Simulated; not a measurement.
# Zr2Al3N: one candidate of a structure search

Aim: relax a trial structure of Zr2Al3N and see where it ends.

Program: an electronic-structure code. Level of theory: DFT PBE, scalar-relativistic, plane waves, PAW. These are calculated values, not measurements.

## 1. The starting structure

Symmetry: P-62m, No. 189, hexagonal system. Conventional cell: a = 3.676 Å, b = 3.676 Å, c = 7.481 Å, α = 90.00°, β = 90.00°, γ = 120.00°. Zr (site symmetry 3m) has 3 Al at 1.98 Å and 1 N at 2.04 Å as nearest neighbours. Al (site symmetry m2m) is surrounded by 2 Al at 1.75 Å and 2 Zr at 1.98 Å. N (site symmetry -62m) has 2 Zr at 2.04 Å as nearest neighbours.

Coordinates:

```
CELL_PARAMETERS angstrom
3.67600 0.00000 0.00000
-1.83800 3.18351 0.00000
0.00000 0.00000 7.48106
ATOMIC_POSITIONS crystal
Zr 0.00000 0.00000 0.77279
Zr 0.00000 0.00000 0.22721
Al 0.27490 0.00000 0.00000
Al 0.00000 0.27490 0.00000
Al 0.72510 0.72510 0.00000
N 0.00000 0.00000 0.50000
```

Recipe of the guess: random cell by space group and Wyckoff sites (P-62m, No. 189). Its size is a rough estimate.

## 2. A first look at the guess

input.yaml

```yaml
crystal:
  lattice:
    - [3.67599759, 0.0, 0.0]
    - [-1.8379988, 3.1835073, 0.0]
    - [0.0, 0.0, 7.48105571]
  atoms:
    - { symbol: Zr, position: [0.0, 0.0, 0.7727875] }
    - { symbol: Zr, position: [0.0, 0.0, 0.2272125] }
    - { symbol: Al, position: [0.27489877, 0.0, 0.0] }
    - { symbol: Al, position: [0.0, 0.27489877, 0.0] }
    - { symbol: Al, position: [0.72510123, 0.72510123, 0.0] }
    - { symbol: "N", position: [0.0, 0.0, 0.5] }
basis:
  ecutwfc: 420
kpoints:
  mp_grid: { grid: [6, 6, 2] }
hamiltonian:
  xc: pbe
scf:
  occupations: { method: gaussian, width: 0.1 }
  lower_state_search: "off"
output:
  forces: true
  stress: true
  eigenvalues: true
```

On the command line:

```bash
> dft run input.yaml --threads 1 --pin off --max-ram 2560MiB --backend cpu --events-out ev --progress --plain --runs-dir out
```

The program printed, shortened:

```text
[...]
SCF converged after 11 iterations
Free energy (F): -10326.787319 eV
[...]
E sigma→0 (E₀):  -10326.780149 eV
Entropy (-TS):   -0.014339 eV (-2.390 meV/atom)
Fermi energy:    11.723114 eV
[...]
--- Forces (eV/Å), atoms counted from 1 ---
  atom   1  Zr     0.00000000     0.00000000   -29.40844238
  atom   2  Zr    -0.00000000     0.00000000    29.40844238
  atom   3  Al    36.20961432     0.00000003     0.00000000
  atom   4  Al   -18.10480719    31.35844585     0.00000000
  atom   5  Al   -18.10480714   -31.35844588     0.00000000
  atom   6  N      0.00000000     0.00000000     0.00000000
[...]
--- Stress (GPa, compression-positive) ---
      126.429474      -0.000000       0.000000
        0.000000     126.429474       0.000000
        0.000000       0.000000     166.483544
  P = ⅓ Tr σ = 139.7808 GPa (1397.808 kbar)
--- Band table (eV; the first three rows and the last of 14) ---
  k-point 0: bands = ["-36.7587", "-36.7210", "-16.1927", "-15.7964", "-14.7890", "-14.7890", "-14.7334", "-14.7334", "-1.4097", "0.7831", "6.7743", "6.9303", "8.0595", "8.1549", "8.1549", "10.2920", "10.2920", "11.6579", "11.6579", "11.9782", "12.1423", "12.1423", "12.2041", "12.2041", "12.5101"]
[...]
```

Run time: 4.8 s. Hardware: 1 thread of Arm Neoverse V2, shared host; peak memory 0.31 GiB.

The probe gives pressure 139.8 GPa, largest force 36.21 eV/Å, gap on this mesh none (metal). A guess like this is first relaxed loosely on the coarse mesh.

## 3. A loose first relaxation

input.yaml: that of step 2 with these lines changed.

```diff
@@ -25 +25,6 @@
   eigenvalues: true
+relax:
+  adjacent_minimum: "off"
+  f_tol: 0.04
+  max_steps: 70
+  cell: { stress_tol: 0.4 }
```

On the command line:

```bash
> dft run input.yaml --threads 1 --pin off --max-ram 2560MiB --backend cpu --events-out ev --progress --plain --runs-dir out
```

The program printed:

```text
Warning: RAYON_NUM_THREADS=1 ignored (pool sized by the plan → 1); use --threads N
Engine: dft, aarch64-unknown-linux-gnu
Pseudopotentials: kind: paw
Pseudopotential: Zr, paw, valence charge 12, recommended cutoff 420 eV (normal), Zr.paw
Pseudopotential: Al, paw, valence charge 3, recommended cutoff 420 eV (normal), Al.paw
Pseudopotential: N, paw, valence charge 5, recommended cutoff 420 eV (normal), N.paw
Functional definition: PBE
  parameter kappa = 0.804
  parameter beta = 0.06672455060314922
  exchange = pbe_x(kappa = kappa, mu = beta*pi^2/3)
  correlation = pbe_c(beta = beta)
Crystal: 6 atoms, lattice volume = 87.548 Å³
Basis set: ecut = 420 eV, 1729 PW (Γ), exchange–correlation on 50×50×108 points (8 copies of the dense FFT grid, shifted against one another)
Bands: 25, of which v1, the nominal top of the filled ones, is band 19 counted from 1 (18 counted from 0)
Symmetry: 12 space group operations
Space group: P-62m (ITA 189), of the structure as read, at distance tolerance 4.4e-5 Å
k-points: 14 of 72 (time reversal used)
Non-local potential: Zr, projectors of the file, l = 0: 3, l = 1: 2, l = 2: 2, l = 3: 2
Non-local potential: Al, projectors of the file, l = 0: 2, l = 1: 2, l = 2: 1
Non-local potential: N, projectors of the file, l = 0: 2, l = 1: 2, l = 2: 1
PAW form: soft (Blöchl's): semilocal exchange-correlation on the pseudo side does not see the compensation charge
PAW one-centre angular grid: Zr, 590 points (default); XC on 64 Gauss nodes
PAW one-centre angular grid: Al, 110 points (default); XC on 64 Gauss nodes
PAW one-centre angular grid: N, 110 points (default); XC on 64 Gauss nodes
Initial density: superposition of atomic densities (neutral atoms: chi_scale 0, normalization atom), corrected by the library's trained network
Initial wavefunctions: pseudopotential atomic-orbital guess
Functional: x = pbe(κ = 0.804, μ = 0.2195149727645171), c = pbe(β = 0.06672455060314922)
SCF iter   1: F=—  HF=-10327.184724 eV  |F-HF|=—  |Δ(HF+E_count)|=         —  Δρ=3.54e-2  dr2=1.95e0  ethr=1.77e-3  ⟨swp⟩=6.8  Hψ=2013  notcnv=0
preconditioner: auto → LDOS  [metal: Δε(μ)=0.001 eV  Ē_g=6.176 eV  σ=0.100 eV  W_gap=0.01  n_scr=22 (ndim 8)  ℏωp=18.6 eV  f_vac=0.011  D(μ)=2.34/eV (n_scr^D=22)  β→1.0]
SCF iter   2: F=—  HF=-10330.165313 eV  |F-HF|=—  |Δ(HF+E_count)|=    2.98e0  Δρ=1.21e-1  dr2=2.16e1  ethr=1.77e-3  ⟨swp⟩=3.9  Hψ=1034  notcnv=0  defer=17  recentre
preconditioner: auto → Kerker (q_TF=auto, 2.374 Å⁻¹)  [metal: Δε(μ)=0.046 eV  Ē_g=6.973 eV  σ=0.100 eV  W_gap=0.25  n_scr=22 (ndim 8)  ℏωp=18.6 eV  f_vac=0.004  D(μ)=4.71/eV (n_scr^D=36)  β→0.5]
SCF iter   3: F=—  HF=-10326.839362 eV  |F-HF|=—  |Δ(HF+E_count)|=    3.33e0  Δρ=1.15e-2  dr2=2.32e-1  ethr=1.77e-3  ⟨swp⟩=4.2  Hψ=1005  notcnv=0  defer=11
SCF iter   4: F=—  HF=-10326.809706 eV  |F-HF|=—  |Δ(HF+E_count)|=   2.97e-2  Δρ=1.05e-2  dr2=1.98e-1  ethr=6.12e-4  ⟨swp⟩=2.5  Hψ=613  notcnv=0  defer=15
SCF iter   5: F=—  HF=-10326.788406 eV  |F-HF|=—  |Δ(HF+E_count)|=   2.13e-2  Δρ=1.63e-3  dr2=9.15e-3  ethr=5.22e-4  ⟨swp⟩=2.0  Hψ=422  notcnv=0  defer=15
SCF iter   6: F=—  HF=-10326.787641 eV  |F-HF|=—  |Δ(HF+E_count)|=   7.64e-4  Δρ=6.15e-4  dr2=2.08e-3  ethr=2.41e-5  ⟨swp⟩=1.6  Hψ=390  notcnv=0  defer=15
SCF iter   7: F=—  HF=-10326.787537 eV  |F-HF|=—  |Δ(HF+E_count)|=   1.04e-4  Δρ=5.83e-4  dr2=1.32e-3  ethr=5.46e-6  ⟨swp⟩=1.5  Hψ=342  notcnv=0  defer=15
SCF iter   8: F=—  HF=-10326.787441 eV  |F-HF|=—  |Δ(HF+E_count)|=   9.57e-5  Δρ=1.68e-4  dr2=1.34e-4  ethr=3.47e-6  ⟨swp⟩=1.1  Hψ=342  notcnv=0  defer=15
SCF iter   9: F=—  HF=-10326.787432 eV  |F-HF|=—  |Δ(HF+E_count)|=   9.81e-6  Δρ=4.97e-5  dr2=9.12e-6  ethr=3.53e-7  ⟨swp⟩=1.9  Hψ=388  notcnv=0  defer=15
SCF iter  10: F=—  HF=-10326.787319 eV  |F-HF|=—  |Δ(HF+E_count)|=   1.12e-4  Δρ=7.84e-6  dr2=7.19e-8  ethr=2.63e-10  ⟨swp⟩=9.4  Hψ=2159  notcnv=0
SCF iter  11: F=-10326.787319 eV  HF=-10326.787319 eV  |F-HF|=5.35e-10  |Δ(HF+E_count)|=   1.22e-8  Δρ=1.89e-6  dr2=5.20e-9  ethr=1.89e-10  ⟨swp⟩=3.0  Hψ=1225  notcnv=0
SCF 1 converged in 11 iterations: F = -10326.787319 eV  dr2 = 5.20e-9
relax step   1: F+E_penalty+E_count = -10326.78731918 eV  Δ(F+E_penalty+E_count) = +0.000e0 eV  max|allowed force component| = 3.621e1 eV/Å  Δτ_max = 0.0000 Å  P = +139.781 GPa  Ω = 87.548 Å³  (11 SCF iters, dr2 threshold 1.00e-7 eV, accepted)
[... from here on, the SCF cycles and remarks between the steps are left out ...]
relax step   2: F+E_penalty+E_count = -10347.62785618 eV  Δ(F+E_penalty+E_count) = -2.084e1 eV  max|allowed force component| = 1.299e1 eV/Å  Δτ_max = 0.1951 Å  P = +74.791 GPa  Ω = 96.200 Å³  energy of the carried Pulay correction = -9.098e-3 eV  (9 SCF iters, dr2 threshold 6.00e-7 eV, accepted)
relax step   3: F+E_penalty+E_count = -10355.38241333 eV  Δ(F+E_penalty+E_count) = -7.755e0 eV  max|allowed force component| = 5.379e0 eV/Å  Δτ_max = 0.0899 Å  P = +39.544 GPa  Ω = 110.117 Å³  energy of the carried Pulay correction = -2.207e-2 eV  (9 SCF iters, dr2 threshold 6.00e-7 eV, accepted)
relax step   4: F+E_penalty+E_count = -10358.72932545 eV  Δ(F+E_penalty+E_count) = -3.347e0 eV  max|allowed force component| = 2.035e0 eV/Å  Δτ_max = 0.0852 Å  P = +19.611 GPa  Ω = 123.302 Å³  energy of the carried Pulay correction = -3.281e-2 eV  (8 SCF iters, dr2 threshold 6.00e-7 eV, accepted)
relax step   5: F+E_penalty+E_count = -10360.20545023 eV  Δ(F+E_penalty+E_count) = -1.476e0 eV  max|allowed force component| = 6.256e-1 eV/Å  Δτ_max = 0.0589 Å  P = +5.890 GPa  Ω = 139.509 Å³  energy of the carried Pulay correction = -4.435e-2 eV  (9 SCF iters, dr2 threshold 6.00e-7 eV, accepted)
relax step   6: F+E_penalty+E_count = -10360.40576657 eV  Δ(F+E_penalty+E_count) = -2.003e-1 eV  max|allowed force component| = 3.386e-1 eV/Å  Δτ_max = 0.0397 Å  P = -1.867 GPa  Ω = 155.416 Å³  energy of the carried Pulay correction = -5.423e-2 eV  (8 SCF iters, dr2 threshold 6.00e-7 eV, accepted)
relax step   7: F+E_penalty+E_count = -10360.44691888 eV  Δ(F+E_penalty+E_count) = -4.115e-2 eV  max|allowed force component| = 8.447e-2 eV/Å  Δτ_max = 0.0251 Å  P = +0.277 GPa  Ω = 150.478 Å³  energy of the carried Pulay correction = -5.130e-2 eV  (8 SCF iters, dr2 threshold 6.00e-7 eV, accepted)
relax step   8: F+E_penalty+E_count = -10360.44901022 eV  Δ(F+E_penalty+E_count) = -2.091e-3 eV  max|allowed force component| = 7.512e-2 eV/Å  Δτ_max = 0.0075 Å  P = -0.082 GPa  Ω = 151.187 Å³  energy of the carried Pulay correction = -5.173e-2 eV  (6 SCF iters, dr2 threshold 5.55e-7 eV, accepted)
relax step   9: F+E_penalty+E_count = -10360.45103878 eV  Δ(F+E_penalty+E_count) = -2.029e-3 eV  max|allowed force component| = 8.667e-2 eV/Å  Δτ_max = 0.0041 Å  P = +0.038 GPa  Ω = 151.338 Å³  energy of the carried Pulay correction = -5.182e-2 eV  (6 SCF iters, dr2 threshold 6.00e-7 eV, accepted)
relax step  10: F+E_penalty+E_count = -10360.45658136 eV  Δ(F+E_penalty+E_count) = -5.543e-3 eV  max|allowed force component| = 1.624e-1 eV/Å  Δτ_max = 0.0177 Å  P = +0.196 GPa  Ω = 151.801 Å³  energy of the carried Pulay correction = -5.209e-2 eV  (7 SCF iters, dr2 threshold 4.69e-7 eV, accepted)
relax step  11: F+E_penalty+E_count = -10360.47491573 eV  Δ(F+E_penalty+E_count) = -1.833e-2 eV  max|allowed force component| = 3.302e-1 eV/Å  Δτ_max = 0.0424 Å  P = +0.294 GPa  Ω = 152.880 Å³  energy of the carried Pulay correction = -5.274e-2 eV  (7 SCF iters, dr2 threshold 6.00e-7 eV, accepted)
relax step  12: F+E_penalty+E_count = -10360.56090030 eV  Δ(F+E_penalty+E_count) = -8.598e-2 eV  max|allowed force component| = 6.302e-1 eV/Å  Δτ_max = 0.0732 Å  P = +0.676 GPa  Ω = 154.061 Å³  energy of the carried Pulay correction = -5.344e-2 eV  (8 SCF iters, dr2 threshold 6.00e-7 eV, accepted)
relax step  13: F+E_penalty+E_count = -10360.77623322 eV  Δ(F+E_penalty+E_count) = -2.153e-1 eV  max|allowed force component| = 5.527e-1 eV/Å  Δτ_max = 0.1089 Å  P = -0.083 GPa  Ω = 155.226 Å³  energy of the carried Pulay correction = -5.412e-2 eV  (8 SCF iters, dr2 threshold 6.00e-7 eV, accepted)
relax step  14: F+E_penalty+E_count = -10361.35139872 eV  Δ(F+E_penalty+E_count) = -5.752e-1 eV  max|allowed force component| = 8.944e-1 eV/Å  Δτ_max = 0.1268 Å  P = -1.064 GPa  Ω = 156.102 Å³  energy of the carried Pulay correction = -5.463e-2 eV  (7 SCF iters, dr2 threshold 6.00e-7 eV, accepted)
relax step  15: F+E_penalty+E_count = -10362.05831233 eV  Δ(F+E_penalty+E_count) = -7.069e-1 eV  max|allowed force component| = 8.544e-1 eV/Å  Δτ_max = 0.1309 Å  P = -1.295 GPa  Ω = 153.979 Å³  energy of the carried Pulay correction = -5.339e-2 eV  (7 SCF iters, dr2 threshold 6.00e-7 eV, accepted)
relax step  16: F+E_penalty+E_count = -10362.26311341 eV  Δ(F+E_penalty+E_count) = -2.048e-1 eV  max|allowed force component| = 4.140e-1 eV/Å  Δτ_max = 0.0622 Å  P = +0.139 GPa  Ω = 150.492 Å³  energy of the carried Pulay correction = -5.131e-2 eV  (7 SCF iters, dr2 threshold 6.00e-7 eV, accepted)
relax step  17: F+E_penalty+E_count = -10362.16297711 eV  Δ(F+E_penalty+E_count) = +1.001e-1 eV  max|allowed force component| = 5.584e-1 eV/Å  Δτ_max = 0.0865 Å  P = -1.073 GPa  Ω = 151.533 Å³  energy of the carried Pulay correction = -5.193e-2 eV  (7 SCF iters, dr2 threshold 6.00e-7 eV, rejected (line search))
relax step  18: F+E_penalty+E_count = -10362.32107542 eV  Δ(F+E_penalty+E_count) = -5.796e-2 eV  max|allowed force component| = 1.456e-1 eV/Å  Δτ_max = 0.0395 Å  P = -0.079 GPa  Ω = 150.061 Å³  energy of the carried Pulay correction = -5.104e-2 eV  (9 SCF iters, accepted)
relax step  19: F+E_penalty+E_count = -10362.32414995 eV  Δ(F+E_penalty+E_count) = -3.075e-3 eV  max|allowed force component| = 7.082e-3 eV/Å  Δτ_max = 0.0024 Å  P = +0.018 GPa  Ω = 149.962 Å³  energy of the carried Pulay correction = -5.098e-2 eV  (5 SCF iters, dr2 threshold 6.00e-7 eV, accepted)
relax step  20: F+E_penalty+E_count = -10363.59020864 eV  Δ(F+E_penalty+E_count) = -1.266e0 eV  max|allowed force component| = 1.611e-2 eV/Å  Δτ_max = 0.0000 Å  P = +5.707 GPa  Ω = 149.962 Å³  stress off target by 8.16e0 GPa  SCF on the basis re-selected at this cell (its energy is not comparable with the rows above)  (8 SCF iters)
relax step  21: F+E_penalty+E_count = -10363.88471032 eV  Δ(F+E_penalty+E_count) = -2.945e-1 eV  max|allowed force component| = 8.432e-2 eV/Å  Δτ_max = 0.0212 Å  P = +2.561 GPa  Ω = 156.846 Å³  energy of the carried Pulay correction = -4.382e-3 eV  (7 SCF iters, dr2 threshold 6.00e-7 eV, accepted)
relax step  22: F+E_penalty+E_count = -10363.96280719 eV  Δ(F+E_penalty+E_count) = -7.810e-2 eV  max|allowed force component| = 4.318e-2 eV/Å  Δτ_max = 0.0183 Å  P = -0.752 GPa  Ω = 166.503 Å³  energy of the carried Pulay correction = -1.382e-2 eV  (7 SCF iters, dr2 threshold 6.00e-7 eV, accepted)
relax step  23: F+E_penalty+E_count = -10363.97426955 eV  Δ(F+E_penalty+E_count) = -1.146e-2 eV  max|allowed force component| = 1.631e-2 eV/Å  Δτ_max = 0.0026 Å  P = -0.063 GPa  Ω = 164.234 Å³  energy of the carried Pulay correction = -1.119e-2 eV  (7 SCF iters, dr2 threshold 6.00e-7 eV, accepted)
relax step  24: F+E_penalty+E_count = -10363.98870384 eV  Δ(F+E_penalty+E_count) = -1.443e-2 eV  max|allowed force component| = 1.679e-2 eV/Å  Δτ_max = 0.0000 Å  P = -0.049 GPa  Ω = 164.234 Å³  stress off target by 1.19e-1 GPa  SCF on the basis re-selected at this cell (its energy is not comparable with the rows above)  (7 SCF iters)
basis re-selected at this cell: Δ(F+E_penalty+E_count) = -1.443e-2 eV, ΔP = +0.013 GPa vs the last step (what re-selecting the basis moved, of the pressure what is left beyond the Pulay correction that the steps carried, after the strain that the cell walked since its last selection, with what the two solves' SCF thresholds leave and, on support functions, any second-order correction that the steps lacked; it is no measure of the basis error at this ecutwfc). This SCF's stress stands 1.19e-1 GPa from its target on what of the cell is left free (relax.cell.stress_tol is 4.00e-1 GPa) and its largest allowed force component is 1.68e-2 eV/Å (relax.f_tol is 4.00e-2 eV/Å): within both
SCF converged after 7 iterations
Free energy (F): -10363.988704 eV
Harris-Foulkes:  -10363.988704 eV  (|F-HF|=1.64e-11)
Internal energy: -10363.978455 eV  (E = F + TS)
E sigma→0 (E₀):  -10363.983580 eV
Entropy (-TS):   -0.010248 eV (-1.708 meV/atom)
Fermi energy:    4.931895 eV
--- Per-component energies (eV) ---
  E_band       = -418.986870
  E_kinetic    = 859.734228
  E_local      = -2898.547366  (includes V_loc(G=0)·N_el)
  E_nonlocal   = 238.584293
  E_hartree    = 1055.682167
  E_xc         = -498.401078
  E_vxc        = -539.144913  (∫ρ·V_xc dr)
  E_paw        = -7437.768738  (= ΣΔE_a)
  E_vpaw       = -190.977564  (= ΣTr[D̂ρ^β])
  E_aug_tail   = 0.000137  (compensation charges beyond the density's cutoff)
  E_ewald      = -1683.262098
  E_smearing   = -0.010248  (= −TS)
  E_closure    = 0.000000  (closes the sum)
  Σ components = -10363.988704   (vs F -10363.988704, Δ=0.00e0)
--- Forces (eV/Å), atoms counted from 1 ---
  atom   1  Zr    -0.00000000    -0.00000000     0.01679305
  atom   2  Zr     0.00000000    -0.00000000    -0.01679305
  atom   3  Al     0.00081009     0.00000000    -0.00000000
  atom   4  Al    -0.00040504     0.00070156     0.00000000
  atom   5  Al    -0.00040504    -0.00070156     0.00000000
  atom   6  N     -0.00000000     0.00000000     0.00000000
  max |Σ_I F_I| component: 1.64e-19 eV/Å
--- Stress (GPa, compression-positive) ---
       -0.014725       0.000000      -0.000000
       -0.000000      -0.014725       0.000000
       -0.000000       0.000000      -0.118813
  P = ⅓ Tr σ = -0.0494 GPa (-0.494 kbar)
--- Band table (eV; the first three rows and the last of 14) ---
  k-point 0: bands = ["-44.1430", "-44.0964", "-22.7020", "-22.1925", "-22.1925", "-22.1634", "-22.1308", "-22.1308", "-7.6005", "-3.1041", "1.7541", "1.7541", "2.0425", "2.3782", "2.3924", "2.6656", "2.6656", "3.6334", "3.6334", "4.8369", "5.3918", "5.3918", "6.9458", "7.2499", "7.2499"]
  k-point 1: bands = ["-44.1398", "-44.0997", "-22.5614", "-22.3182", "-22.1835", "-22.1835", "-22.1400", "-22.1400", "-7.4088", "-3.1922", "1.0559", "2.1001", "2.3969", "2.5051", "2.5051", "2.5260", "2.5260", "2.6953", "2.6953", "5.2700", "5.2700", "6.8446", "7.5653", "8.3467", "8.3467"]
  k-point 2: bands = ["-44.1430", "-44.0964", "-22.7018", "-22.1936", "-22.1928", "-22.1634", "-22.1314", "-22.1310", "-7.5967", "-2.9304", "0.9655", "1.5746", "1.8535", "2.0662", "2.5783", "2.7553", "3.2060", "3.8892", "4.2306", "5.0861", "5.1788", "5.5513", "7.1330", "7.1755", "7.2303"]
  k-point 13: bands = ["-44.1397", "-44.0997", "-22.5604", "-22.3181", "-22.1865", "-22.1865", "-22.1416", "-22.1416", "-7.4003", "-1.3970", "-1.3970", "-0.1222", "1.7402", "2.3815", "2.3815", "3.7449", "3.7449", "4.2362", "4.2362", "4.9159", "6.4405", "6.4405", "6.7979", "6.7979", "7.6989"]
--- Relaxed structure (22 steps of the walk, 21 accepted, 2 SCFs on fresh bases) ---
  F+E_penalty+E_count = -10363.98870384 eV   max|allowed force component| = 1.679e-2 eV/Å   (the final SCF, on the basis selected at the relaxed cell)
  cell:  # Å, volume = 164.2335 Å³
    - [5.257638522940807, 4.1288097550809435e-9, 0.0]
    - [-2.628819265046058, 4.553248522718027, 0.0]
    - [0.0, 0.0, 6.860404790351523]
  atoms:
    - { symbol: Zr, position: [-6.145995838528104e-20, 5.20076278104476e-18, 0.7782870037929822] }
    - { symbol: Zr, position: [-6.14599583852822e-20, 5.20076278104476e-18, 0.22171299620701757] }
    - { symbol: Al, position: [0.49997471649448116, 3.9887131331905325e-17, -6.183524690356149e-19] }
    - { symbol: Al, position: [0.0, 0.4999747164944811, -6.183524690356149e-19] }
    - { symbol: Al, position: [0.5000252835055188, 0.5000252835055189, -6.183524690356149e-19] }
    - { symbol: N, position: [-6.14599583852849e-20, 5.200762781044766e-18, 0.5] }
```

It took 1.8 min on 1 thread of Arm Neoverse V2, shared host; peak memory 0.38 GiB.

Step by step:

| step | E - E(step 1) (eV/cell) | largest force component (eV/Å) | pressure (GPa) | volume (Å³) |
| --- | --- | --- | --- | --- |
| 1 | 0.0000 | 36.2096 | 139.78 | 87.55 |
| 2 | -20.8405 | 12.9909 | 74.79 | 96.20 |
| 3 | -28.5951 | 5.3786 | 39.54 | 110.12 |
| 4 | -31.9420 | 2.0345 | 19.61 | 123.30 |
| 5 | -33.4181 | 0.6256 | 5.89 | 139.51 |
| 6 | -33.6184 | 0.3386 | -1.87 | 155.42 |
| 7 | -33.6596 | 0.0845 | 0.28 | 150.48 |
| 8 | -33.6617 | 0.0751 | -0.08 | 151.19 |
| 9 | -33.6637 | 0.0867 | 0.04 | 151.34 |
| 10 | -33.6693 | 0.1624 | 0.20 | 151.80 |
| 11 | -33.6876 | 0.3302 | 0.29 | 152.88 |
| 12 | -33.7736 | 0.6302 | 0.68 | 154.06 |
| 13 | -33.9889 | 0.5527 | -0.08 | 155.23 |
| 14 | -34.5641 | 0.8944 | -1.06 | 156.10 |
| 15 | -35.2710 | 0.8544 | -1.30 | 153.98 |
| 16 | -35.4758 | 0.4140 | 0.14 | 150.49 |
| 17 | -35.3757 | 0.5584 | -1.07 | 151.53 |
| 18 | -35.5338 | 0.1456 | -0.08 | 150.06 |
| 19 | -35.5368 | 0.0071 | 0.02 | 149.96 |
| 20 | -36.8029 | 0.0161 | 5.71 | 149.96 |
| 21 | -37.0974 | 0.0843 | 2.56 | 156.85 |
| 22 | -37.1755 | 0.0432 | -0.75 | 166.50 |
| 23 | -37.1870 | 0.0163 | -0.06 | 164.23 |
| 24 | -37.2014 | 0.0168 | -0.05 | 164.23 |

Step 1 is the start. Steps 20, 24 each repeat the geometry before them on a plane-wave basis chosen anew, so the energy can jump there without any move. Step 17 was tried and not accepted.

|  | before | after | change |
| --- | --- | --- | --- |
| a (Å) | 3.676 | 5.258 | +43.0 % |
| b (Å) | 3.676 | 5.258 | +43.0 % |
| c (Å) | 7.481 | 6.860 | -8.3 % |
| volume (Å³/atom) | 14.59 | 27.37 | +87.6 % |
| shortest distance (Å) | 1.750 | 1.909 | +9.1 % |
| space group (0.01 Å) | P-62m | P6/mmm | changed |

(Continued in part 2 of 3.)
